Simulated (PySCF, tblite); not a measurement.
# C₁₀H₁₀Fe: changes of charge

Aim: compute the changes of charge of C₁₀H₁₀Fe.

Programs: tblite 0.8.0 and PySCF 2.14.0, with routines of our own; each step states its level. All values are computed. Atoms count from 0.

### 1 The system as given

21 atoms, charge 0, multiplicity 1; geometry from: start built from the parent or by distance geometry.

### 2 Optimising the geometry with GFN2-xTB

Job settings and geometry (Å):

```
{"job": {"kind": "relax", "xc": "GFN2-xTB", "basis": "xTB"}, "charge": 0, "multiplicity": 1}
Fe     0.016600    -0.004400    -0.004900
C      1.200700     0.008400     1.615100
C      0.393500     1.147600     1.639000
C     -0.983400     0.732600     1.613700
C     -0.987700    -0.711600     1.646600
C      0.359400    -1.153400     1.628600
C      1.213200     0.006900    -1.648400
C      0.386400     1.163600    -1.631700
C     -0.971900     0.707600    -1.637300
C     -0.990600    -0.713900    -1.630500
C      0.367500    -1.156000    -1.643200
H      2.291700    -0.009700     1.619400
H      0.704000     2.192100     1.631800
H     -1.852700     1.358100     1.603000
H     -1.874300    -1.328600     1.614200
H      0.698000    -2.186000     1.639200
H      2.302800     0.007000    -1.614800
H      0.708200     2.178600    -1.620200
H     -1.863700     1.360400    -1.606600
H     -1.852900    -1.348000    -1.605700
H      0.703100    -2.175000    -1.611000
```

Command:

```sh
> OMP_NUM_THREADS=1 python redox_run.py task.json out
```

This one command runs all jobs of the session in turn.

The program printed:

```text
step      E/eV     max force
  0    -804.74580    1.408
  1    -804.82236    0.624
  2    -804.84478    0.325
  3    -804.86658    0.255
  4    -804.87387    0.196
  5    -804.88452    0.214
  6    -804.89957    0.305
  7    -804.92481    0.368
  8    -804.95120    0.360
  9    -804.97057    0.277
 10    -804.98453    0.246
 11    -805.00006    0.285
 12    -805.01565    0.282
 13    -805.02702    0.216
 14    -805.03289    0.208
 15    -805.03582    0.131
 16    -805.03769    0.091
 17    -805.03854    0.052
 18    -805.03891    0.052
 19    -805.03923    0.046
 20    -805.03961    0.056
 21    -805.03989    0.047
 22    -805.04003    0.024
 23    -805.04008    0.018
 24    -805.04013    0.018
 25    -805.04017    0.016
 26    -805.04020    0.012
 27    -805.04022    0.012
 28    -805.04023    0.009
```

The steps of the relaxation:

| step | energy from step 0 (eV) | largest force (eV/Å) |
| --- | --- | --- |
| 0 | 0.0000 | 1.4083 |
| 1 | -0.0766 | 0.6235 |
| 2 | -0.0990 | 0.3253 |
| 3 | -0.1208 | 0.2550 |
| 4 | -0.1281 | 0.1958 |
| 5 | -0.1387 | 0.2143 |
| 6 | -0.1538 | 0.3050 |
| 7 | -0.1790 | 0.3676 |
| 8 | -0.2054 | 0.3600 |
| 9 | -0.2248 | 0.2767 |
| 10 | -0.2387 | 0.2461 |
| 11 | -0.2543 | 0.2853 |
| 12 | -0.2699 | 0.2817 |
| 13 | -0.2812 | 0.2162 |
| 14 | -0.2871 | 0.2079 |
| 15 | -0.2900 | 0.1309 |
| 16 | -0.2919 | 0.0909 |
| 17 | -0.2927 | 0.0521 |
| 18 | -0.2931 | 0.0523 |
| 19 | -0.2934 | 0.0457 |
| 20 | -0.2938 | 0.0556 |
| 21 | -0.2941 | 0.0468 |
| 22 | -0.2942 | 0.0237 |
| 23 | -0.2943 | 0.0180 |
| 24 | -0.2943 | 0.0179 |
| 25 | -0.2944 | 0.0162 |
| 26 | -0.2944 | 0.0122 |
| 27 | -0.2944 | 0.0122 |
| 28 | -0.2944 | 0.0093 |

Close pairs (by a distance rule), those that changed most:

| bond | before (Å) | after (Å) | change (Å) |
| --- | --- | --- | --- |
| Fe0–C1 | 2.007 | 2.160 | +0.153 |
| Fe0–C5 | 2.026 | 2.159 | +0.132 |
| Fe0–C10 | 2.033 | 2.159 | +0.126 |
| Fe0–C6 | 2.033 | 2.158 | +0.125 |
| Fe0–C8 | 2.037 | 2.159 | +0.122 |
| Fe0–C7 | 2.037 | 2.158 | +0.121 |
| Fe0–C9 | 2.040 | 2.159 | +0.119 |
| Fe0–C3 | 2.040 | 2.158 | +0.117 |

The end geometry stands in the next job.

### 3 Infrared spectrum with GFN2-xTB

Job settings and geometry (Å):

```
{"job": {"kind": "ir", "xc": "GFN2-xTB", "basis": "xTB"}, "charge": 0, "multiplicity": 1}
Fe     0.000091     0.003143    -0.000669
C      1.199797    -0.000315     1.795699
C      0.374794     1.147509     1.791872
C     -0.971723     0.717255     1.788665
C     -0.978941    -0.696316     1.790282
C      0.363240    -1.139785     1.794300
C      1.202044     0.000839    -1.793400
C      0.371606     1.144869    -1.793435
C     -0.973077     0.708956    -1.793530
C     -0.973949    -0.704500    -1.793028
C      0.370302    -1.142092    -1.792801
H      2.274565    -0.006060     1.861818
H      0.711901     2.168586     1.851320
H     -1.838019     1.353580     1.847381
H     -1.852091    -1.323496     1.848920
H      0.690758    -2.163600     1.856278
H      2.277153     0.000281    -1.852502
H      0.704432     2.167024    -1.853144
H     -1.842349     1.341363    -1.853561
H     -1.843943    -1.336277    -1.852358
H      0.701303    -2.164882    -1.851823
```

The program printed:

```text
mode    cm-1     km/mol
  1      12.8      0.00
  2      91.7      0.00
  3      91.9      0.00
  4     135.4      0.00
  5     221.7      0.00
  6     221.8      0.00
  7     310.8      7.37
  8     370.7      9.96
  9     370.9      9.89
 10     520.0      0.00
 11     520.0      0.00
 12     527.7      0.00
 13     527.7      0.00
 14     760.4      6.26
 15     767.3      0.00
 16     771.3      0.00
 17     771.3      0.00
 18     774.5      0.00
 19     774.9      0.00
 20     781.9      0.00
 21     781.9      0.00
 22     789.7     11.71
 23     790.1     11.68
 24     817.6      0.01
 25     817.7      0.01
 26     827.9      0.00
 27     828.1      0.00
 28    1031.4      0.03
 29    1031.6      0.01
 30    1032.8     11.08
 31    1033.0     11.09
 32    1060.2      0.00
 33    1060.4      0.00
 34    1066.4      0.00
 35    1066.5      0.01
 36    1165.2      0.00
 37    1171.6     17.26
 38    1209.6      0.00
 39    1209.8      0.01
 40    1343.6      0.00
 41    1343.6      0.00
 42    1370.9      0.00
 43    1371.0      0.00
 44    1408.7     16.10
 45    1408.9     15.88
 46    1410.2      0.11
 47    1410.4      0.04
 48    3101.1      0.12
 49    3101.7      0.35
 50    3105.6      0.16
 51    3106.1      0.24
 52    3117.9    109.16
 53    3118.5     54.58
 54    3119.2    132.96
 55    3119.5     10.29
 56    3124.2      0.93
 57    3125.5     19.55
ZPE 420.624  H(298)-E 450.432  G(298)-E 332.645 kJ/mol  S 395.06 J/(mol K)
```

The strongest bands and the atoms that carry them (share of the mass-weighted mode):

| cm⁻¹ | km/mol | atoms |
| --- | --- | --- |
| 790 | 11.7 | H13 16 %, H18 16 %, H15 13 %, H20 12 % |
| 1172 | 17.3 |  |
| 1409 | 16.1 | C8 11 %, C10 10 % |
| 1409 | 15.9 |  |
| 3118 | 109.2 | H12 33 %, H14 28 %, H11 18 % |
| 3118 | 54.6 | H19 31 %, H16 28 %, H18 14 %, H17 13 % |
| 3119 | 133.0 | H13 21 %, H15 19 %, H11 18 %, H20 15 % |
| 3126 | 19.6 | H13 13 %, H14 12 %, H17 11 % |

### 4 Single point (C10H10Fe): M06-L/ma-def2-SVP

Geometry: PBE0-D3(BJ)/def2-SVP.

Job settings and geometry (Å):

```
{"job": {"kind": "sp", "xc": "M06-L", "basis": "ma-def2-SVP", "grid": 3}, "charge": 0, "multiplicity": 1}
Fe     0.000321     0.001711     0.000374
C      1.211434    -0.000304     1.638148
C      0.376095     1.155187     1.635854
C     -0.980919     0.717968     1.634323
C     -0.984428    -0.707779     1.635260
C      0.370408    -1.151654     1.637345
C      1.212814     0.001082    -1.637397
C      0.374985     1.154611    -1.636754
C     -0.980939     0.714428    -1.636074
C     -0.981281    -0.711200    -1.635850
C      0.374426    -1.152037    -1.636375
H      2.300191    -0.003008     1.619510
H      0.715138     2.189793     1.615236
H     -1.860150     1.359983     1.611914
H     -1.866789    -1.345515     1.613711
H      0.704361    -2.187940     1.618152
H      2.301558     0.000811    -1.617774
H      0.711723     2.189982    -1.616711
H     -1.861608     1.354517    -1.614996
H     -1.862252    -1.350867    -1.614579
H      0.710647    -2.187569    -1.616088
```

The program printed:

```text
coarse grid: 83976 points
cycle   1  E = -1637.0249644137  dE =  1.384e+01  |g| = 5.651e+00  |ddm| = 6.215e+01
cycle   2  E = -1589.9608002123  dE =  4.706e+01  |g| = 1.361e+01  |ddm| = 4.253e+02
cycle   3  E = -1636.1180343167  dE = -4.616e+01  |g| = 7.162e+00  |ddm| = 3.541e+02
cycle   4  E = -1644.0889080211  dE = -7.971e+00  |g| = 5.552e+00  |ddm| = 6.879e+01
cycle   5  E = -1643.8031251964  dE =  2.858e-01  |g| = 5.655e+00  |ddm| = 8.405e+00
cycle   6  E = -1644.6534105745  dE = -8.503e-01  |g| = 5.397e+00  |ddm| = 5.365e+00
cycle   7  E = -1645.0538029049  dE = -4.004e-01  |g| = 5.276e+00  |ddm| = 2.249e+00
cycle   8  E = -1645.9878708685  dE = -9.341e-01  |g| = 4.899e+00  |ddm| = 1.743e+00
cycle   9  E = -1644.7601839296  dE =  1.228e+00  |g| = 5.374e+00  |ddm| = 3.340e+00
cycle  10  E = -1629.9422261634  dE =  1.482e+01  |g| = 7.575e+00  |ddm| = 1.468e+03
cycle  11  E = -1648.8319085663  dE = -1.889e+01  |g| = 2.972e+00  |ddm| = 1.468e+03
cycle  12  E = -1648.1397136125  dE =  6.922e-01  |g| = 3.417e+00  |ddm| = 9.310e+00
cycle  13  E = -1650.2345798824  dE = -2.095e+00  |g| = 5.770e-01  |ddm| = 1.038e+01
cycle  14  E = -1650.2511360334  dE = -1.656e-02  |g| = 5.577e-01  |ddm| = 5.810e+00
cycle  15  E = -1650.3141643445  dE = -6.303e-02  |g| = 2.141e-01  |ddm| = 2.173e+00
cycle  16  E = -1650.3208089146  dE = -6.645e-03  |g| = 1.257e-01  |ddm| = 8.528e-01
cycle  17  E = -1650.3233484563  dE = -2.540e-03  |g| = 3.995e-02  |ddm| = 6.015e-01
cycle  18  E = -1650.3235167685  dE = -1.683e-04  |g| = 2.575e-02  |ddm| = 2.144e-01
cycle  19  E = -1650.3236390377  dE = -1.223e-04  |g| = 2.572e-03  |ddm| = 1.015e-01
cycle  20  E = -1650.3236405235  dE = -1.486e-06  |g| = 1.529e-03  |ddm| = 1.617e-02
final grid: 260168 points
cycle  21  E = -1650.3236795775  dE =  2.024e-05  |g| = 1.494e-02  |ddm| = 1.336e-01
cycle  22  E = -1650.3210718383  dE =  2.608e-03  |g| = 1.354e-01  |ddm| = 4.538e-01
cycle  23  E = -1650.3237101048  dE = -2.638e-03  |g| = 3.340e-03  |ddm| = 3.966e-01
cycle  24  E = -1650.3237129599  dE = -2.855e-06  |g| = 5.746e-04  |ddm| = 1.383e-02
cycle  25  E = -1650.3237130240  dE = -6.407e-08  |g| = 2.304e-04  |ddm| = 3.398e-03
cycle  26  E = -1650.3237130374  dE = -1.345e-08  |g| = 3.901e-05  |ddm| = 1.004e-03
cycle  27  E = -1650.3237130377  dE = -2.942e-10  |g| = 1.615e-05  |ddm| = 2.942e-04
converged SCF energy = -1650.3237130377
```

It took 4.2 min on 1 thread of AMD EPYC 7R43, shared host; peak memory 0.7 GiB.

### 5 Relaxing the molecule with GFN2-xTB

This step treats C10H10Fe+ (doublet).

Job settings and geometry (Å):

```
{"job": {"kind": "relax", "xc": "GFN2-xTB", "basis": "xTB"}, "charge": 1, "multiplicity": 2}
Fe     0.014200    -0.002200    -0.005700
C      1.192000     0.008200     1.739000
C      0.395200     1.145700     1.720700
C     -0.983000     0.739100     1.635200
C     -0.990300    -0.708800     1.670100
C      0.355800    -1.147800     1.713800
C      1.205100     0.007900    -1.772200
C      0.386100     1.161300    -1.714900
C     -0.972800     0.711000    -1.659800
C     -0.991700    -0.714400    -1.653300
C      0.366700    -1.151100    -1.727000
H      2.284400    -0.012400     1.774600
H      0.713900     2.188700     1.726000
H     -1.849100     1.369500     1.612300
H     -1.876400    -1.327100     1.626300
H      0.697900    -2.180600     1.738500
H      2.296000     0.007700    -1.769900
H      0.713900     2.175500    -1.716700
H     -1.862700     1.367000    -1.617600
H     -1.852200    -1.351500    -1.616700
H      0.708000    -2.169600    -1.707500
```

The program printed:

```text
step      E/eV     max force
  0    -793.38025    1.558
  1    -793.45609    0.625
  2    -793.47748    0.281
  3    -793.49728    0.256
  4    -793.50433    0.200
  5    -793.51306    0.198
  6    -793.52625    0.268
  7    -793.55172    0.406
  8    -793.58188    0.440
  9    -793.60461    0.420
 10    -793.61976    0.376
 11    -793.63190    0.301
 12    -793.64237    0.271
 13    -793.65085    0.180
 14    -793.65522    0.104
 15    -793.65736    0.091
 16    -793.65914    0.103
 17    -793.66045    0.068
 18    -793.66109    0.055
 19    -793.66141    0.047
 20    -793.66167    0.041
 21    -793.66188    0.036
 22    -793.66199    0.021
 23    -793.66204    0.015
 24    -793.66207    0.018
 25    -793.66212    0.021
 26    -793.66216    0.019
 27    -793.66219    0.013
 28    -793.66222    0.012
 29    -793.66224    0.013
 30    -793.66227    0.011
 31    -793.66228    0.007
```

Step by step:

| step | energy from step 0 (eV) | largest force (eV/Å) |
| --- | --- | --- |
| 0 | 0.0000 | 1.5585 |
| 1 | -0.0758 | 0.6250 |
| 2 | -0.0972 | 0.2807 |
| 3 | -0.1170 | 0.2563 |
| 4 | -0.1241 | 0.2001 |
| 5 | -0.1328 | 0.1980 |
| 6 | -0.1460 | 0.2685 |
| 7 | -0.1715 | 0.4060 |
| 8 | -0.2016 | 0.4402 |
| 9 | -0.2244 | 0.4195 |
| 10 | -0.2395 | 0.3755 |
| 11 | -0.2516 | 0.3006 |
| 12 | -0.2621 | 0.2706 |
| 13 | -0.2706 | 0.1803 |
| 14 | -0.2750 | 0.1038 |
| 15 | -0.2771 | 0.0910 |
| 16 | -0.2789 | 0.1026 |
| 17 | -0.2802 | 0.0683 |
| 18 | -0.2808 | 0.0553 |
| 19 | -0.2812 | 0.0472 |
| 20 | -0.2814 | 0.0408 |
| 21 | -0.2816 | 0.0365 |
| 22 | -0.2817 | 0.0208 |
| 23 | -0.2818 | 0.0152 |
| 24 | -0.2818 | 0.0178 |
| 25 | -0.2819 | 0.0206 |
| 26 | -0.2819 | 0.0185 |
| 27 | -0.2819 | 0.0134 |
| 28 | -0.2820 | 0.0124 |
| 29 | -0.2820 | 0.0133 |
| 30 | -0.2820 | 0.0108 |
| 31 | -0.2820 | 0.0073 |

Close pairs (by a distance rule), those that changed most:

| bond | before (Å) | after (Å) | change (Å) |
| --- | --- | --- | --- |
| Fe0–C8 | 2.054 | 2.183 | +0.129 |
| Fe0–C9 | 2.058 | 2.184 | +0.126 |
| Fe0–C3 | 2.058 | 2.183 | +0.125 |
| Fe0–C5 | 2.094 | 2.202 | +0.107 |
| Fe0–C1 | 2.105 | 2.212 | +0.107 |
| Fe0–C4 | 2.078 | 2.184 | +0.106 |
| Fe0–C10 | 2.099 | 2.202 | +0.102 |
| Fe0–C7 | 2.101 | 2.200 | +0.099 |

The final coordinates are the input of the step that follows.

### 6 Harmonic vibrations with GFN2-xTB

Job settings and geometry (Å):

```
{"job": {"kind": "ir", "xc": "GFN2-xTB", "basis": "xTB"}, "charge": 1, "multiplicity": 2}
Fe     0.020968     0.004708    -0.000737
C      1.199009    -0.000423     1.871523
C      0.376454     1.150351     1.844757
C     -0.972507     0.723436     1.805427
C     -0.982756    -0.692334     1.808956
C      0.359651    -1.139050     1.849642
C      1.202076     0.001695    -1.870111
C      0.372108     1.147176    -1.847211
C     -0.973965     0.711415    -1.810567
C     -0.975141    -0.704244    -1.810513
C      0.370146    -1.142275    -1.847395
H      2.270244    -0.008286     1.978530
H      0.713297     2.169060     1.931911
H     -1.838443     1.360747     1.859493
H     -1.857425    -1.317094     1.866353
H      0.682047    -2.162128     1.940500
H      2.273584     0.000954    -1.973065
H      0.702266     2.168081    -1.933315
H     -1.843782     1.342764    -1.868125
H     -1.845701    -1.334633    -1.868112
H      0.698696    -2.163808    -1.932852
```

The program printed:

```text
mode    cm-1     km/mol
  1       3.8      0.01
  2      65.6      1.22
  3      66.3      1.20
  4     153.1      0.00
  5     214.5      0.08
  6     214.7      0.02
  7     299.9     11.53
  8     300.5     11.43
  9     334.9     13.27
 10     482.4      0.00
 11     483.7      0.00
 12     502.8      0.01
 13     505.5      0.01
 14     766.1      0.00
 15     766.1      0.02
 16     775.3     40.80
 17     780.5      0.38
 18     782.2      0.01
 19     782.4      0.00
 20     807.6      0.03
 21     807.7      0.08
 22     815.7      9.84
 23     815.9      9.65
 24     837.6      0.00
 25     837.9      0.01
 26     839.0      0.02
 27     839.2      0.02
 28    1024.0     18.17
 29    1024.1     17.88
 30    1024.3      1.09
 31    1024.3      1.15
 32    1048.7      0.01
 33    1049.4      0.01
 34    1057.3      0.01
 35    1057.5      0.02
 36    1158.3      0.00
 37    1165.9      0.20
 38    1191.7      0.03
 39    1192.0      0.01
 40    1303.6      0.00
 41    1304.8      0.00
 42    1348.7      0.00
 43    1350.4      0.00
 44    1389.4      0.52
 45    1389.4      0.52
 46    1392.4      0.00
 47    1392.4      0.00
 48    3116.6      0.03
 49    3116.9      0.02
 50    3118.4      0.04
 51    3118.9      0.05
 52    3130.9      0.03
 53    3131.4      0.02
 54    3133.2      0.00
 55    3133.4      0.01
 56    3134.4      0.11
 57    3137.1      2.36
ZPE 418.937  H(298)-E 449.526  G(298)-E 323.075 kJ/mol  S 424.12 J/(mol K)
```

Which atoms move in the most intense modes:

| cm⁻¹ | km/mol | atoms |
| --- | --- | --- |
| 300 | 11.5 | Fe0 55 % |
| 300 | 11.4 | Fe0 55 % |
| 335 | 13.3 | Fe0 69 % |
| 775 | 40.8 | H16 11 %, H20 10 %, H17 10 % |
| 816 | 9.8 | H12 17 %, H17 15 %, H14 12 %, H19 12 % |
| 816 | 9.7 | H13 17 %, H18 15 %, H11 15 %, H16 13 % |
| 1024 | 18.2 | H20 20 %, H18 20 % |
| 1024 | 17.9 | H19 23 %, H16 16 %, H17 13 % |

### 7 Single point (C₁₀H₁₀Fe): M06-L/ma-def2-SVP

Geometry: PBE0-D3(BJ)/def2-SVP, that of another charge or spin state.

Job settings and geometry (Å):

```
{"job": {"kind": "sp", "xc": "M06-L", "basis": "ma-def2-SVP", "grid": 3}, "charge": 0, "multiplicity": 1}
Fe    -0.002085     0.003936    -0.000460
C      1.202683    -0.000421     1.761993
C      0.377742     1.153263     1.717496
C     -0.980490     0.724463     1.655781
C     -0.987033    -0.704961     1.658772
C      0.366789    -1.146090     1.722546
C      1.204666     0.002106    -1.761241
C      0.374618     1.152274    -1.719956
C     -0.981820     0.717790    -1.658545
C     -0.982312    -0.711674    -1.658558
C      0.373589    -1.147170    -1.720175
H      2.292828    -0.005696     1.774695
H      0.725042     2.186384     1.709415
H     -1.856501     1.371453     1.621180
H     -1.868898    -1.344053     1.625808
H      0.704226    -2.182512     1.717501
H      2.294825     0.001558    -1.772900
H      0.717398     2.186924    -1.713183
H     -1.860585     1.361140    -1.625961
H     -1.861540    -1.354379    -1.625515
H      0.715525    -2.182106    -1.712662
```

The program printed:

```text
coarse grid: 83976 points
cycle   1  E = -1636.7528530176  dE =  1.402e+01  |g| = 5.550e+00  |ddm| = 5.863e+01
cycle   2  E = -1586.6887417037  dE =  5.006e+01  |g| = 1.336e+01  |ddm| = 4.090e+02
cycle   3  E = -1635.9940162773  dE = -4.931e+01  |g| = 7.066e+00  |ddm| = 3.362e+02
cycle   4  E = -1644.1367841128  dE = -8.143e+00  |g| = 5.461e+00  |ddm| = 7.240e+01
cycle   5  E = -1644.2381192928  dE = -1.013e-01  |g| = 5.463e+00  |ddm| = 7.497e+00
cycle   6  E = -1644.8528197635  dE = -6.147e-01  |g| = 5.274e+00  |ddm| = 2.870e+00
cycle   7  E = -1644.8876291986  dE = -3.481e-02  |g| = 5.234e+00  |ddm| = 1.907e+00
cycle   8  E = -1646.6214350876  dE = -1.734e+00  |g| = 4.506e+00  |ddm| = 3.363e+00
cycle   9  E = -1647.1401035260  dE = -5.187e-01  |g| = 4.308e+00  |ddm| = 3.728e+00
cycle  10  E = -1633.8676583628  dE =  1.327e+01  |g| = 5.897e+00  |ddm| = 2.064e+02
cycle  11  E = -1648.2726438931  dE = -1.440e+01  |g| = 3.481e+00  |ddm| = 2.065e+02
...
cycle  38  E = -1650.2255382299  dE = -2.967e-02  |g| = 7.757e-01  |ddm| = 3.973e-01
cycle  39  E = -1650.3074921815  dE = -8.195e-02  |g| = 2.386e-01  |ddm| = 1.579e+00
cycle  40  E = -1650.3145792831  dE = -7.087e-03  |g| = 1.121e-01  |ddm| = 8.770e-01
cycle  41  E = -1650.3164705460  dE = -1.891e-03  |g| = 1.332e-02  |ddm| = 3.530e-01
cycle  42  E = -1650.3164983677  dE = -2.782e-05  |g| = 5.479e-03  |ddm| = 3.219e-02
cycle  43  E = -1650.3165039668  dE = -5.599e-06  |g| = 1.139e-03  |ddm| = 2.027e-02
cycle  44  E = -1650.3165042375  dE = -2.707e-07  |g| = 4.649e-04  |ddm| = 7.255e-03
cycle  45  E = -1650.3165042816  dE = -4.412e-08  |g| = 2.228e-04  |ddm| = 2.143e-03
cycle  46  E = -1650.3165042914  dE = -9.733e-09  |g| = 1.010e-04  |ddm| = 1.022e-03
cycle  47  E = -1650.3165042936  dE = -2.272e-09  |g| = 3.532e-05  |ddm| = 4.382e-04
converged SCF energy = -1650.3165042936
```

Wall time 6.9 min (1 thread of AMD EPYC 7R43, shared host); peak memory 0.7 GiB.

### 8 Single point (C10H10Fe+ (doublet)): M06-L/ma-def2-SVP

Geometry: PBE0-D3(BJ)/def2-SVP.

The job, as its differences from that of step 7:

```diff
@@ -1,2 +1,2 @@
-{"job": {"kind": "sp", "xc": "M06-L", "basis": "ma-def2-SVP", "grid": 3}, "charge": 0, "multiplicity": 1}
+{"job": {"kind": "sp", "xc": "M06-L", "basis": "ma-def2-SVP", "grid": 3}, "charge": 1, "multiplicity": 2}
 Fe    -0.002085     0.003936    -0.000460
```

The program printed:

```text
final grid: 260168 points
cycle   1  E = -1650.0771028948  dE =  1.682e-08  |g| = 2.050e-04  |ddm| = 8.192e-04
cycle   2  E = -1650.0771023917  dE =  5.031e-07  |g| = 1.239e-03  |ddm| = 3.127e-03
cycle   3  E = -1650.0771028788  dE = -4.871e-07  |g| = 2.812e-04  |ddm| = 2.855e-03
cycle   4  E = -1650.0771029139  dE = -3.510e-08  |g| = 1.250e-05  |ddm| = 7.842e-04
cycle   5  E = -1650.0771029140  dE = -7.913e-11  |g| = 2.585e-06  |ddm| = 3.750e-05
converged SCF energy = -1650.0771029140
```

It took 24 min on 1 thread of AMD EPYC 7R43, shared host; peak memory 0.76 GiB.

### 9 Single point (C10H10Fe): M06-L/ma-def2-SVP in dimethylsulfoxide

Geometry: PBE0-D3(BJ)/def2-SVP.

Job settings and geometry (Å):

```
{"job": {"kind": "sp", "xc": "M06-L", "basis": "ma-def2-SVP", "grid": 3, "solvent": "dimethylsulfoxide"}, "charge": 0, "multiplicity": 1}
Fe     0.000321     0.001711     0.000374
C      1.211434    -0.000304     1.638148
C      0.376095     1.155187     1.635854
C     -0.980919     0.717968     1.634323
C     -0.984428    -0.707779     1.635260
C      0.370408    -1.151654     1.637345
C      1.212814     0.001082    -1.637397
C      0.374985     1.154611    -1.636754
C     -0.980939     0.714428    -1.636074
C     -0.981281    -0.711200    -1.635850
C      0.374426    -1.152037    -1.636375
H      2.300191    -0.003008     1.619510
H      0.715138     2.189793     1.615236
H     -1.860150     1.359983     1.611914
H     -1.866789    -1.345515     1.613711
H      0.704361    -2.187940     1.618152
H      2.301558     0.000811    -1.617774
H      0.711723     2.189982    -1.616711
H     -1.861608     1.354517    -1.614996
H     -1.862252    -1.350867    -1.614579
H      0.710647    -2.187569    -1.616088
```

The program printed:

```text
final grid: 260168 points
cycle   1  E = -1650.3287376439  dE = -3.297e-04  |g| = 2.841e-02  |ddm| = 1.345e+00
cycle   2  E = -1650.3270322155  dE =  1.705e-03  |g| = 1.111e-01  |ddm| = 4.887e-01
cycle   3  E = -1650.3281047239  dE = -1.073e-03  |g| = 7.366e-02  |ddm| = 4.866e-01
cycle   4  E = -1650.3289451683  dE = -8.404e-04  |g| = 2.687e-03  |ddm| = 2.452e-01
cycle   5  E = -1650.3289465849  dE = -1.417e-06  |g| = 1.025e-03  |ddm| = 1.330e-02
cycle   6  E = -1650.3289467784  dE = -1.935e-07  |g| = 3.814e-04  |ddm| = 1.203e-02
cycle   7  E = -1650.3289468010  dE = -2.258e-08  |g| = 7.888e-05  |ddm| = 2.289e-03
cycle   8  E = -1650.3289468025  dE = -1.527e-09  |g| = 2.501e-05  |ddm| = 3.688e-04
converged SCF energy = -1650.3289468025
```

It took 69 s on 1 thread of AMD EPYC 7R43, shared host; peak memory 1.4 GiB.

(Part 1 of 2 ends here.)
